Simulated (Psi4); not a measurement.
# RbLi (SMILES [Li][Rb]): CASSCF(2,2)/def2-SVP (density fitting, core potential, density fitting for correlation, nat orbs yes, sweep point 1)

What is the energy change on altering one bond length of RbLi at CASSCF(2,2)/def2-SVP (density fitting, core potential, density fitting for correlation, nat orbs yes, sweep point 1)? 

The results are computed with Psi4 1.11.

## Step 1: Starting point

RbLi: 2 atoms, total charge 0, spin state singlet. SMILES: `[Li][Rb]`. The shape is that of a PBE0-D4/def2-TZVP optimisation.

Bond lengths: Li1–Rb2 3.553 Å.

## Step 2: The energy at CASSCF(2,2)/def2-SVP (density fitting, core potential, density fitting for correlation, nat orbs yes, sweep point 1)

Contents of calc.dat:

```
memory 1600 MB

molecule system {
  Li     0.000000     0.000000    -0.201360
  Rb     0.000000     0.000000     3.351730
  units angstrom
  symmetry c1
}

set basis def2-SVP
set puream true
set scf_type df
set restricted_docc [5]
set active [2]
set mcscf_type df
set mcscf_maxiter 80
set mcscf_r_convergence 0.0001
set mcscf_e_convergence 1e-06
set nat_orbs true

result, w = energy('casscf', return_wfn=True)
print_variables()
```

The run is started by

```bash
$ psi4 -n 1 calc.dat calc.out
```

calc.out:

```text
[...]
    !!!  WARNING: ECP capability is in beta. Please check occupations closely.  !!!
[...]
  Running in c1 symmetry.
[...]
  Nuclear repulsion =    4.021227913756759
[...]
  Multiplicity = 1
[...]
  Nalpha       = 6
  Nbeta        = 6
[...]
    Number of basis functions: 33
[...]
   @DF-RHF iter   1:   -31.14814507622638   -6.56499e-01   5.51099e-03 DIIS/ADIIS
[...]
   @DF-RHF iter  10:   -31.22548465838074   -5.14788e-12   4.11750e-09 DIIS
[...]
    Orbital Energies [Eh]
    ---------------------
    Doubly Occupied:
       1A     -2.442222     2A     -1.577751     3A     -0.810140
       4A     -0.810140     5A     -0.809053     6A     -0.146583
[...]
   @DF-MCSCF Final Energy:  -31.235084378753577
[...]
    Warning: Norm of correction (root 0) is < 1.0E-13
   @CI  1:     0    -31.235084378754   0.0000E+00   1.3511E-14 c
   ==> Energetics <==
    SCF energy =          -31.225484658380743
    Total MCSCF energy =  -31.235084378753577
[...]
 Multipole Moments:
 ------------------------------------------------------------------------------------
     Multipole            Electronic (a.u.)      Nuclear  (a.u.)        Total (a.u.)
 ------------------------------------------------------------------------------------
 L = 1.  Multiply by 2.5417464519 to convert [e a0] to [Debye]
 Dipole X            :         -0.0000000            0.0000000           -0.0000000
 Dipole Y            :         -0.0000000            0.0000000           -0.0000000
 Dipole Z            :         14.9229936          -13.9937500            0.9292436
 Magnitude           :                                                    0.9292436
[...]
```

It took 3.3 s on 1 thread of Intel Xeon at 2.70GHz, shared host; peak memory 0.19 GiB.

## Step 3: The distorted shape at the same level

Contents of lirb.inp:

```
memory 1600 mb

molecule {
  0 1
  Li     0.000000     0.000000    -3.043870
  Rb     0.000000     0.000000     3.351730
  units angstrom
  symmetry c1
}

set globals {
  basis               def2-SVP
  puream              true
  scf_type            df
  restricted_docc     [5]
  active              [2]
  mcscf_type          df
  mcscf_maxiter       80
  mcscf_r_convergence 0.0001
  mcscf_e_convergence 1e-06
  nat_orbs            true
}

e, wfn = energy("casscf", return_wfn=True)
```

The run is started by

```bash
$ psi4 lirb.inp lirb.out -n 1
```

lirb.out:

```text
[...]
    !!!  WARNING: ECP capability is in beta. Please check occupations closely.  !!!
[...]
  Running in c1 symmetry.
[...]
  Nuclear repulsion =    2.234002234049972
[...]
  Multiplicity = 1
[...]
  Nalpha       = 6
  Nbeta        = 6
[...]
    Number of basis functions: 33
[...]
   @DF-RHF iter   1:   -31.06092732980128   -6.01354e-01   5.46667e-03 DIIS/ADIIS
[...]
   @DF-RHF iter  10:   -31.19508877699094   -3.52216e-11   9.99026e-09 DIIS
[...]
    Orbital Energies [Eh]
    ---------------------
    Doubly Occupied:
       1A     -2.470301     2A     -1.611951     3A     -0.844337
       4A     -0.844337     5A     -0.842959     6A     -0.118671
[...]
   @DF-MCSCF Final Energy:  -31.228359959861297
[...]
    Warning: Norm of correction (root 0) is < 1.0E-13
   @CI  1:     0    -31.228359959861   0.0000E+00   2.0426E-13 c
   ==> Energetics <==
    SCF energy =          -31.195088776990943
    Total MCSCF energy =  -31.228359959861297
[...]
 Multipole Moments:
 ------------------------------------------------------------------------------------
     Multipole            Electronic (a.u.)      Nuclear  (a.u.)        Total (a.u.)
 ------------------------------------------------------------------------------------
 L = 1.  Multiply by 2.5417464519 to convert [e a0] to [Debye]
 Dipole X            :         -0.0000000            0.0000000           -0.0000000
 Dipole Y            :         -0.0000000            0.0000000           -0.0000000
 Dipole Z            :         25.4512099          -25.1888997            0.2623102
 Magnitude           :                                                    0.2623102
[...]
```

Wall time 3.3 s (1 thread of Intel Xeon at 2.70GHz, shared host); peak memory 0.19 GiB.

## Step 4: What came out

Level: CASSCF(2,2)/def2-SVP (density fitting, core potential, density fitting for correlation, nat orbs yes, sweep point 1).

| quantity | value |
| --- | --- |
| first shape: total energy | -31.23508 Eh |
| first shape: dipole moment (correlated density) | 2.36 D |
| distorted shape: total energy | -31.22836 Eh |
| distorted shape: dipole moment (correlated density) | 0.67 D |
| energy change with the Li1–Rb2 bond stretched from 3.553 to 6.396 Å | 0.183 eV |

In words: With the Li1–Rb2 bond stretched from 3.553 to 6.396 Å the energy rises by 0.18 eV (17.7 kJ/mol). The first shape isn't relaxed at this level, so the change isn't measured from a minimum. 
